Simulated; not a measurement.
# In8Cu8TeSe15: levels at named points, part 3 of 4

Aim: the gap, band edges and levels at named points of In8Cu8TeSe15.

DFT PBEsol, scalar-relativistic, plane waves, PAW.

## 4. Relaxing cell and atoms

Input file input.yaml:

```yaml
crystal:
  lattice:
    - [-5.7921424853, -5.7880833465, 0.000265497]
    - [5.7921424853, -5.7880833465, 0.000265497]
    - [0.0, -0.000533481, 11.6441699141]
  atoms:
    - { symbol: In, position: [0.4994206891, 0.5005754997, 0.5000493617] }
    - { symbol: In, position: [0.4997193507, -0.0006057095, 0.0002036639] }
    - { symbol: In, position: [-0.0018361901, 0.0003826866, 0.502223703] }
    - { symbol: In, position: [-0.0081274209, 0.5011636717, -0.0056912065] }
    - { symbol: In, position: [0.2488363283, 0.7581274209, 0.2556912065] }
    - { symbol: In, position: [0.2494245003, 0.2505793109, 0.7499506383] }
    - { symbol: In, position: [0.7506057095, 0.2502806493, 0.2497963361] }
    - { symbol: In, position: [0.7496173134, 0.7518361901, 0.747776297] }
    - { symbol: Cu, position: [0.5146190583, 0.5004874643, -0.0089867242] }
    - { symbol: Cu, position: [0.4993792281, -0.0008559259, 0.5022958305] }
    - { symbol: Cu, position: [-0.001761031, 0.0004083672, -0.0004449613] }
    - { symbol: Cu, position: [0.0001732482, 0.5012470697, 0.5005209146] }
    - { symbol: Cu, position: [0.2495125357, 0.2353809417, 0.2589867242] }
    - { symbol: Cu, position: [0.2487529303, 0.7498267518, 0.7494790854] }
    - { symbol: Cu, position: [0.7495916328, 0.751761031, 0.2504449613] }
    - { symbol: Cu, position: [0.7508559259, 0.2506207719, 0.7477041695] }
    - { symbol: Te, position: [0.2724342116, 0.4775657884, 0.125] }
    - { symbol: Se, position: [0.2657775558, 0.9836271645, 0.6255777175] }
    - { symbol: Se, position: [0.7664237327, 0.9835762673, 0.125] }
    - { symbol: Se, position: [0.7663728355, 0.4842224442, 0.6244222825] }
    - { symbol: Se, position: [0.4865212269, 0.2309957441, 0.3780140548] }
    - { symbol: Se, position: [0.4839684059, 0.7351717646, 0.8722824503] }
    - { symbol: Se, position: [0.9807315757, 0.7353515292, 0.3771833546] }
    - { symbol: Se, position: [0.9813313823, 0.2315724089, 0.872888635] }
    - { symbol: Se, position: [0.2329677939, 0.5170322061, 0.625] }
    - { symbol: Se, position: [0.2316376345, 0.016009555, 0.1243997095] }
    - { symbol: Se, position: [0.7321508385, 0.0178491615, 0.625] }
    - { symbol: Se, position: [0.733990445, 0.5183623655, 0.1256002905] }
    - { symbol: Se, position: [0.0146484708, 0.7692684243, 0.8728166454] }
    - { symbol: Se, position: [0.0148282354, 0.2660315941, 0.3777175497] }
    - { symbol: Se, position: [0.5190042559, 0.2634787731, 0.8719859452] }
    - { symbol: Se, position: [0.5184275911, 0.7686686177, 0.377111365] }
basis:
  ecutwfc: 420
kpoints:
  mp_grid: { grid: [6, 6, 4] }
hamiltonian:
  xc: pbesol
scf:
  occupations: { method: gaussian, width: 0.1 }
output:
  forces: true
  stress: true
  eigenvalues: true
relax:
  adjacent_minimum: "off"
  f_tol: 0.005
  max_steps: 80
  cell: { stress_tol: 0.05 }
```

Launch:

```console
$ dft run input.yaml --threads 8 --pin off --max-ram 22528MiB --backend cpu --events-out ev --progress --plain --runs-dir out
```

The log of the run:

```text
Warning: RAYON_NUM_THREADS=8 ignored (pool sized by the plan → 8); use --threads N
Engine: dft, aarch64-unknown-linux-gnu
Pseudopotentials: kind: paw
Pseudopotential: In, paw, valence charge 13, recommended cutoff 420 eV (normal), In.paw
Pseudopotential: Cu, paw, valence charge 19, recommended cutoff 420 eV (normal), Cu.paw
Pseudopotential: Te, paw, valence charge 16, recommended cutoff 420 eV (normal), Te.paw
Pseudopotential: Se, paw, valence charge 16, recommended cutoff 420 eV (normal), Se.paw
Functional definition: PBEsol
  exchange = pbesol_x
  correlation = pbesol_c
Crystal: 32 atoms, lattice volume = 780.751 Å³
Basis set: ecut = 420 eV, 15319 PW (Γ), exchange–correlation on 120×120×160 points (8 copies of the dense FFT grid, shifted against one another)
Bands: 308, of which v1, the nominal top of the filled ones, is band 256 counted from 1 (255 counted from 0)
Symmetry: 2 space group operations
Space group: C2 (ITA 5), of the structure as read, at distance tolerance 9.2e-5 Å
k-points: 47 of 144 (time reversal used)
Non-local potential: In, projectors of the file, l = 0: 2, l = 1: 2, l = 2: 2, l = 3: 2
Non-local potential: Cu, projectors of the file, l = 0: 3, l = 1: 2, l = 2: 3, l = 3: 1
Non-local potential: Te, projectors of the file, l = 0: 2, l = 1: 2, l = 2: 2, l = 3: 2
Non-local potential: Se, projectors of the file, l = 0: 2, l = 1: 2, l = 2: 3, l = 3: 1
PAW form: soft (Blöchl's): semilocal exchange-correlation on the pseudo side does not see the compensation charge
PAW frozen core: In, regenerated for the run's functional, and the local potential with it (the file was generated under x = pbe(κ = 0.804, μ = 0.2195149727645171), c = pbe(β = 0.06672455060314922))
PAW frozen core: Cu, regenerated for the run's functional, and the local potential with it (the file was generated under x = pbe(κ = 0.804, μ = 0.2195149727645171), c = pbe(β = 0.06672455060314922))
PAW frozen core: Te, regenerated for the run's functional, and the local potential with it (the file was generated under x = pbe(κ = 0.804, μ = 0.2195149727645171), c = pbe(β = 0.06672455060314922))
PAW frozen core: Se, regenerated for the run's functional, and the local potential with it (the file was generated under x = pbe(κ = 0.804, μ = 0.2195149727645171), c = pbe(β = 0.06672455060314922))
PAW one-centre angular grid: In, 590 points (default); XC on 64 Gauss nodes
PAW one-centre angular grid: Cu, 590 points (default); XC on 64 Gauss nodes
PAW one-centre angular grid: Te, 590 points (default); XC on 64 Gauss nodes
PAW one-centre angular grid: Se, 590 points (default); XC on 64 Gauss nodes
Initial density: superposition of atomic densities (neutral atoms: chi_scale 0, normalization atom), corrected by the library's trained network
Initial wavefunctions: pseudopotential atomic-orbital guess
Functional: x = pbesol(κ = 0.804, μ = 0.12345679012345678), c = pbesol(β = 0.046)
SCF iter   1: F=—  HF=-185190.644403 eV  |F-HF|=—  |Δ(HF+E_count)|=         —  Δρ=7.66e-3  dr2=3.26e-1  ethr=1.77e-3  ⟨swp⟩=5.9  Hψ=51950  notcnv=0  defer=376
preconditioner: auto → Resta (q_TF=auto, 2.543 Å⁻¹)  ε∞=4.8  [insulator: Δε(μ)=0.380 eV  Ē_g=11.636 eV  σ=0.100 eV  W_gap=0.85  n_scr=228 (ndim 8)  ℏωp=22.6 eV  f_vac=0.127  D(μ)=0.39/eV (n_scr^D=0)  ε∞_Penn≈4.8]
SCF iter   2: F=—  HF=-185190.648528 eV  |F-HF|=—  |Δ(HF+E_count)|=   4.13e-3  Δρ=7.80e-3  dr2=3.21e-1  ethr=6.37e-5  ⟨swp⟩=2.0  Hψ=29083  notcnv=0  defer=2064
SCF iter   3: F=—  HF=-185190.578761 eV  |F-HF|=—  |Δ(HF+E_count)|=   6.98e-2  Δρ=1.95e-3  dr2=2.35e-2  ethr=6.27e-5  ⟨swp⟩=2.3  Hψ=24523  notcnv=0  defer=2064
SCF iter   4: F=—  HF=-185190.574624 eV  |F-HF|=—  |Δ(HF+E_count)|=   4.14e-3  Δρ=4.04e-4  dr2=1.78e-3  ethr=4.59e-6  ⟨swp⟩=2.0  Hψ=15606  notcnv=0  defer=1987
SCF iter   5: F=—  HF=-185190.574755 eV  |F-HF|=—  |Δ(HF+E_count)|=   1.31e-4  Δρ=2.18e-4  dr2=3.18e-4  ethr=3.47e-7  ⟨swp⟩=2.0  Hψ=17265  notcnv=0  defer=1987
SCF iter   6: F=—  HF=-185190.575013 eV  |F-HF|=—  |Δ(HF+E_count)|=   2.58e-4  Δρ=4.28e-4  dr2=9.98e-4  ethr=6.22e-8  ⟨swp⟩=2.0  Hψ=24435  notcnv=0  defer=1987  recentre
SCF iter   7: F=—  HF=-185190.574856 eV  |F-HF|=—  |Δ(HF+E_count)|=   1.57e-4  Δρ=5.09e-5  dr2=1.98e-5  ethr=6.22e-8  ⟨swp⟩=2.0  Hψ=24526  notcnv=0  defer=1958
SCF iter   8: F=—  HF=-185190.574667 eV  |F-HF|=—  |Δ(HF+E_count)|=   1.89e-4  Δρ=2.12e-5  dr2=3.50e-6  ethr=3.87e-9  ⟨swp⟩=2.0  Hψ=23694  notcnv=0  defer=1733
SCF iter   9: F=—  HF=-185190.574669 eV  |F-HF|=—  |Δ(HF+E_count)|=   1.75e-6  Δρ=1.73e-5  dr2=1.61e-6  ethr=6.84e-10  ⟨swp⟩=2.0  Hψ=22931  notcnv=0  defer=1733
SCF iter  10: F=—  HF=-185190.574669 eV  |F-HF|=—  |Δ(HF+E_count)|=   1.98e-8  Δρ=1.82e-5  dr2=1.80e-6  ethr=3.14e-10  ⟨swp⟩=2.0  Hψ=24387  notcnv=0  defer=1713
SCF iter  11: F=—  HF=-185190.574668 eV  |F-HF|=—  |Δ(HF+E_count)|=   2.35e-7  Δρ=7.49e-6  dr2=3.02e-7  ethr=3.14e-10  ⟨swp⟩=2.0  Hψ=23769  notcnv=0  defer=1713
SCF iter  12: F=-185190.574668 eV  HF=-185190.574668 eV  |F-HF|=7.48e-9  |Δ(HF+E_count)|=   3.22e-8  Δρ=1.90e-6  dr2=2.09e-8  ethr=1.95e-11  ⟨swp⟩=10.9  Hψ=70179  notcnv=0
SCF 1 converged in 12 iterations: F = -185190.574668 eV  dr2 = 2.09e-8
relax step   1: F+E_penalty+E_count = -185190.57466832 eV  Δ(F+E_penalty+E_count) = +0.000e0 eV  max|allowed force component| = 5.861e-3 eV/Å  Δτ_max = 0.0000 Å  P = -0.015 GPa  Ω = 780.751 Å³  (12 SCF iters, dr2 threshold 1.00e-7 eV, accepted)
[... 14 lines left out ...]
relax step   2: F+E_penalty+E_count = -185190.57476927 eV  Δ(F+E_penalty+E_count) = -1.009e-4 eV  max|allowed force component| = 8.585e-3 eV/Å  Δτ_max = 0.0030 Å  P = +0.009 GPa  Ω = 780.460 Å³  energy of the carried Pulay correction = +6.735e-5 eV  (8 SCF iters, dr2 threshold 2.15e-9 eV, accepted)
[... 11 lines left out ...]
relax step   3: F+E_penalty+E_count = -185190.57477391 eV  Δ(F+E_penalty+E_count) = -4.635e-6 eV  max|allowed force component| = 2.474e-3 eV/Å  Δτ_max = 0.0009 Å  P = +0.001 GPa  Ω = 780.551 Å³  energy of the carried Pulay correction = +4.629e-5 eV  (7 SCF iters, dr2 threshold 4.61e-9 eV, accepted)
[... 9 lines left out ...]
relax step   4: F+E_penalty+E_count = -185190.57472671 eV  Δ(F+E_penalty+E_count) = +4.719e-5 eV  max|allowed force component| = 2.474e-3 eV/Å  Δτ_max = 0.0000 Å  P = +0.001 GPa  Ω = 780.551 Å³  stress off target by 2.49e-3 GPa  SCF on the basis re-selected at this cell (its energy is not comparable with the rows above)  (5 SCF iters)
basis re-selected at this cell: Δ(F+E_penalty+E_count) = +4.719e-5 eV, ΔP = +0.000 GPa vs the last step (what re-selecting the basis moved, of the pressure what is left beyond the Pulay correction that the steps carried, after the strain that the cell walked since its last selection, with what the two solves' SCF thresholds leave and, on support functions, any second-order correction that the steps lacked; it is no measure of the basis error at this ecutwfc). This SCF's stress stands 2.49e-3 GPa from its target on what of the cell is left free (relax.cell.stress_tol is 5.00e-2 GPa) and its largest allowed force component is 2.47e-3 eV/Å (relax.f_tol is 5.00e-3 eV/Å): within both
SCF converged after 5 iterations
Free energy (F): -185190.574727 eV
Harris-Foulkes:  -185190.574727 eV  (|F-HF|=5.82e-11)
Internal energy: -185190.572763 eV  (E = F + TS)
E sigma→0 (E₀):  -185190.573745 eV
Entropy (-TS):   -0.001964 eV (-0.061 meV/atom)
Fermi energy:    8.698200 eV
--- Per-component energies (eV) ---
  E_band       = -10396.342468
  E_kinetic    = 6312.224769
  E_local      = -96180.881474  (includes V_loc(G=0)·N_el)
  E_nonlocal   = -3042.366911
  E_hartree    = 44523.793380
  E_xc         = -4082.113415
  E_vxc        = -3283.734987  (∫ρ·V_xc dr)
  E_paw        = -78351.643680  (= ΣΔE_a)
  E_vpaw       = -3249.165658  (= ΣTr[D̂ρ^β])
  E_aug_tail   = -0.006872  (compensation charges beyond the density's cutoff)
  E_ewald      = -54388.616967
  E_core_change = 19.038409  (= ΣΔE_core)
  E_smearing   = -0.001964  (= −TS)
  E_closure    = 0.000000  (closes the sum)
  Σ components = -185190.574727   (vs F -185190.574727, Δ=0.00e0)
--- Forces (eV/Å), atoms counted from 1 ---
  atom   1  In     0.00032115    -0.00020688    -0.00008809
  atom   2  In    -0.00030398    -0.00007959     0.00034802
  atom   3  In    -0.00002229     0.00003106    -0.00004887
  atom   4  In    -0.00026161    -0.00042550     0.00062610
  atom   5  In    -0.00026161     0.00042550    -0.00062610
  atom   6  In     0.00032115     0.00020688     0.00008809
  atom   7  In    -0.00030398     0.00007959    -0.00034802
  atom   8  In    -0.00002229    -0.00003106     0.00004887
  atom   9  Cu    -0.00098764    -0.00006012    -0.00247413
  atom  10  Cu    -0.00063518     0.00246331     0.00171594
  atom  11  Cu     0.00115333     0.00052512    -0.00003097
  atom  12  Cu     0.00118272    -0.00178705     0.00037891
  atom  13  Cu    -0.00098764     0.00006012     0.00247413
  atom  14  Cu     0.00118272     0.00178705    -0.00037891
  atom  15  Cu     0.00115333    -0.00052512     0.00003097
  atom  16  Cu    -0.00063518    -0.00246331    -0.00171594
  atom  17  Te     0.00226028     0.00000000     0.00000000
  atom  18  Se    -0.00055840    -0.00104216    -0.00089224
  atom  19  Se    -0.00092548     0.00000000     0.00000000
  atom  20  Se    -0.00055840     0.00104216     0.00089224
  atom  21  Se     0.00100083    -0.00010052    -0.00099139
  atom  22  Se    -0.00040499     0.00025431     0.00082980
  atom  23  Se    -0.00079991     0.00133759     0.00014393
  atom  24  Se     0.00003242     0.00093765    -0.00049137
  atom  25  Se     0.00005521     0.00000000     0.00000000
  atom  26  Se    -0.00039657     0.00055114     0.00022903
  atom  27  Se    -0.00002926     0.00000000     0.00000000
  atom  28  Se    -0.00039657    -0.00055114    -0.00022903
  atom  29  Se    -0.00079991    -0.00133759    -0.00014393
  atom  30  Se    -0.00040499    -0.00025431    -0.00082980
  atom  31  Se     0.00100083     0.00010052     0.00099139
  atom  32  Se     0.00003242    -0.00093765     0.00049137
  max |Σ_I F_I| component: 4.92e-7 eV/Å
--- Stress (GPa, compression-positive) ---
        0.000518       0.000000       0.000000
        0.000000       0.001664      -0.001086
        0.000000      -0.001086       0.001065
  P = ⅓ Tr σ = 0.0011 GPa (0.011 kbar)
--- Band table (eV; the first three rows and the last of 47) ---
  k-point 0: bands = ["-102.9815", "-102.9815", "-102.9124", "-102.9124", "-102.9081", "-102.9081", "-102.9051", "-102.9051", "-60.5501", "-60.5501", "-60.5219", "-60.5219", "-60.5175", "-60.5175", "-60.4854", "-60.4853", "-60.4837", "-60.4837", "-60.4757", "-60.4757", "-60.4546", "-60.4546", "-60.4482", "-60.4482", "-60.4469", "-60.4468", "-60.4462", "-60.4462", "-60.4441", "-60.4441", "-60.4434", "-60.4434", "-39.4438", "-39.4434", "-39.4299", "-39.4295", "-39.4208", "-39.4208", "-39.4206", "-39.4206", "-39.4188", "-39.4188", "-39.4184", "-39.4184", "-39.4124", "-39.4124", "-39.4123", "-39.4123", "-39.4117", "-39.4117", "-39.4113", "-39.4113", "-39.4091", "-39.4091", "-39.4070", "-39.4070", "-39.4018", "-39.4018", "-39.4007", "-39.4007", "-39.3889", "-39.3844", "-39.3830", "-39.3750", "-39.3719", "-39.3689", "-39.3689", "-39.3608", "-39.3608", "-39.3606", "-39.3606", "-39.3591", "-39.3581", "-39.3570", "-39.3570", "-39.3515", "-39.3515", "-39.3497", "-39.3497", "-39.3483", "-39.3483", "-39.3452", "-39.3448", "-39.3448", "-39.3415", "-39.3415", "-39.3415", "-39.3415", "-39.3390", "-39.3390", "-39.3382", "-39.3382", "-39.3306", "-39.3306", "-39.3300", "-39.3300", "-39.3286", "-39.3286", "-39.3282", "-39.3282", "-39.3269", "-39.3269", "-39.3258", "-39.3186", "-39.3186", "-39.3119", "-39.2977", "-28.1366", "-28.1310", "-28.0557", "-28.0412", "-28.0234", "-6.6019", "-6.5975", "-6.5958", "-6.5886", "-6.5642", "-6.5602", "-6.5568", "-6.5463", "-6.5228", "-6.4776", "-6.4676", "-6.4504", "-6.4438", "-6.4401", "-6.3511", "-6.3171", "-6.3030", "-6.3009", "-6.2895", "-6.2872", "-6.2765", "-6.2671", "-6.2538", "-6.2515", "-6.2444", "-6.2439", "-6.2372", "-6.2353", "-6.2273", "-6.2244", "-6.2182", "-6.2182", "-6.2058", "-6.2035", "-6.1960", "-6.1953", "-6.1711", "-6.1706", "-6.1639", "-6.1610", "-5.5465", "-4.9084", "-4.8639", "-4.6254", "-4.6236", "-4.6203", "-4.5360", "-4.4097", "-4.4065", "-4.4022", "-4.3146", "-4.1850", "-4.1791", "-4.1674", "-4.1584", "-2.6664", "1.9915", "2.0259", "2.0485", "2.0679", "2.0912", "2.1980", "2.2064", "2.6195", "3.2976", "3.3345", "3.3490", "3.3641", "3.4327", "4.0685", "4.0887", "4.2349", "4.3066", "4.5263", "4.5578", "4.5603", "4.6040", "4.7929", "4.8240", "4.8988", "4.9226", "5.0393", "5.0613", "5.0827", "5.0896", "5.1036", "5.1135", "5.1526", "5.1608", "5.1870", "5.1943", "5.2841", "5.2901", "5.3684", "5.3785", "5.4004", "5.4248", "5.4384", "5.4861", "5.4906", "5.5669", "5.5711", "5.6781", "5.8041", "6.3334", "6.3594", "6.3642", "6.4151", "6.4678", "6.4970", "6.5046", "6.5219", "6.5231", "6.5341", "6.5357", "6.7163", "6.7195", "6.7372", "6.7477", "6.7920", "6.7949", "6.8116", "6.9283", "7.0758", "7.0992", "7.2495", "7.2594", "7.2940", "7.3386", "7.3883", "7.4443", "7.6420", "7.6757", "7.6971", "7.7079", "7.7637", "7.7717", "8.0465", "8.0510", "8.0768", "8.1545", "8.2583", "8.6039", "8.6128", "8.6279", "9.3321", "9.3753", "9.3765", "9.5227", "10.1090", "10.1256", "10.2911", "10.3314", "10.3520", "10.3737", "11.0410", "11.1129", "11.5924", "11.6015", "11.6274", "11.7868", "12.2782", "12.3003", "12.3909", "12.4447", "12.8487", "12.9501", "12.9729", "12.9912", "13.0010", "13.3089", "13.3275", "13.3508", "13.3512", "13.3969", "13.4114", "13.4753", "13.7446", "14.1802", "14.2039", "14.2507", "14.2691", "14.3951", "14.4109", "14.5079", "14.5410", "14.5781", "14.5786", "14.7512", "14.7764", "14.7784", "14.7813", "14.8617", "14.9104", "15.0047", "15.1021"]
[... 3 lines left out ...]
--- Relaxed structure (3 steps of the walk, 3 accepted, 1 SCFs on fresh bases) ---
  F+E_penalty+E_count = -185190.57472671 eV   max|allowed force component| = 2.474e-3 eV/Å   (the final SCF, on the basis selected at the relaxed cell)
  cell:  # Å, volume = 780.5510 Å³
    - [-5.7922795406378, -5.786760240717431, -0.00011931537350604705]
    - [5.7922795406378, -5.786760240717431, -0.00011931537350604705]
    - [-3.565031224616356e-20, 0.00024075942473114945, 11.643573276943785]
  atoms:
    - { symbol: In, position: [0.49943723238882276, 0.5006233216999281, 0.5000575018834663] }
    - { symbol: In, position: [0.4996628184974756, -0.0006370940021247746, 0.0002163184108078328] }
    - { symbol: In, position: [-0.0018883110393783926, 0.00038652178701051136, 0.5022164907850456] }
    - { symbol: In, position: [-0.0079729889086624, 0.5013123061772432, -0.005573298054361509] }
    - { symbol: In, position: [0.24868769382275657, 0.757972988908662, 0.2555732980543616] }
    - { symbol: In, position: [0.2493766783000718, 0.2505627676111771, 0.7499424981165339] }
    - { symbol: In, position: [0.7506370940021245, 0.2503371815025243, 0.24978368158919215] }
    - { symbol: In, position: [0.7496134782129895, 0.7518883110393784, 0.7477835092149543] }
    - { symbol: Cu, position: [0.5146934494606469, 0.5004355853426755, -0.009107932375667099] }
    - { symbol: Cu, position: [0.4993526882829698, -0.0009474116973519815, 0.5022780154074745] }
    - { symbol: Cu, position: [-0.00177935790757467, 0.00047553391102160715, -0.00043187616845031303] }
    - { symbol: Cu, position: [0.00013609343384219147, 0.5013206007790229, 0.500535888540005] }
    - { symbol: Cu, position: [0.24956441465732454, 0.235306550539353, 0.25910793237566715] }
    - { symbol: Cu, position: [0.248679399220977, 0.7498639065661578, 0.749464111459995] }
    - { symbol: Cu, position: [0.7495244660889783, 0.7517793579075746, 0.2504318761684503] }
    - { symbol: Cu, position: [0.7509474116973517, 0.25064731171703, 0.7477219845925256] }
    - { symbol: Te, position: [0.2726032841589687, 0.4773967158410311, 0.12499999999999999] }
    - { symbol: Se, position: [0.265780664341155, 0.9836121826542655, 0.6255166398608087] }
    - { symbol: Se, position: [0.7664082272840871, 0.9835917727159129, 0.12500000000000003] }
    - { symbol: Se, position: [0.7663878173457341, 0.48421933565884484, 0.6244833601391914] }
    - { symbol: Se, position: [0.4866719372926114, 0.23102797215603246, 0.3780479622861657] }
    - { symbol: Se, position: [0.48397915530701985, 0.7352273007402824, 0.8722430052231466] }
    - { symbol: Se, position: [0.9807060927327474, 0.7353495621927603, 0.3771742789632581] }
    - { symbol: Se, position: [0.9813843695797645, 0.23174842153117856, 0.8729875972766005] }
    - { symbol: Se, position: [0.23294393881423567, 0.5170560611857642, 0.625] }
    - { symbol: Se, position: [0.23171425789364922, 0.016035279244845928, 0.12439260992155274] }
    - { symbol: Se, position: [0.7321365310044091, 0.017863468995590565, 0.625] }
    - { symbol: Se, position: [0.733964720755154, 0.5182857421063506, 0.12560739007844723] }
    - { symbol: Se, position: [0.014650437807239637, 0.7692939072672524, 0.872825721036742] }
    - { symbol: Se, position: [0.014772699259717553, 0.26602084469298004, 0.3777569947768534] }
    - { symbol: Se, position: [0.5189720278439676, 0.26332806270738857, 0.8719520377138343] }
    - { symbol: Se, position: [0.5182515784688211, 0.7686156304202352, 0.3770124027233996] }
```

Run time: 27 min. Hardware: 8 threads of Arm Neoverse V1, shared host; peak memory 13 GiB.

Relaxation path:

| step | E - E(step 1) (eV/cell) | largest force component (eV/Å) | pressure (GPa) | volume (Å³) |
| --- | --- | --- | --- | --- |
| 1 | 0.0000 | 0.0059 | -0.02 | 780.75 |
| 2 | -0.0001 | 0.0086 | 0.01 | 780.46 |
| 3 | -0.0001 | 0.0025 | 0.00 | 780.55 |
| 4 | -0.0001 | 0.0025 | 0.00 | 780.55 |

Step 1 is the start. Step 4 repeats the geometry before it on a plane-wave basis chosen anew for that cell, so its energy need not be comparable with the rows above.

|  | before | after | change |
| --- | --- | --- | --- |
| a (Å) | 8.188 | 8.188 | 0.0 % |
| b (Å) | 8.188 | 8.188 | 0.0 % |
| c (Å) | 11.644 | 11.644 | 0.0 % |
| γ (°) | 90.04 | 90.05 | 0.0 % |
| volume (Å³/atom) | 24.40 | 24.39 | 0.0 % |
| shortest distance (Å) | 2.381 | 2.381 | 0.0 % |
| space group (0.01 Å) | C2 | C2 | same |

The run keeps the 2 symmetry operations of the start, so it could not have lowered the symmetry.

(Continued in part 4 of 4.)
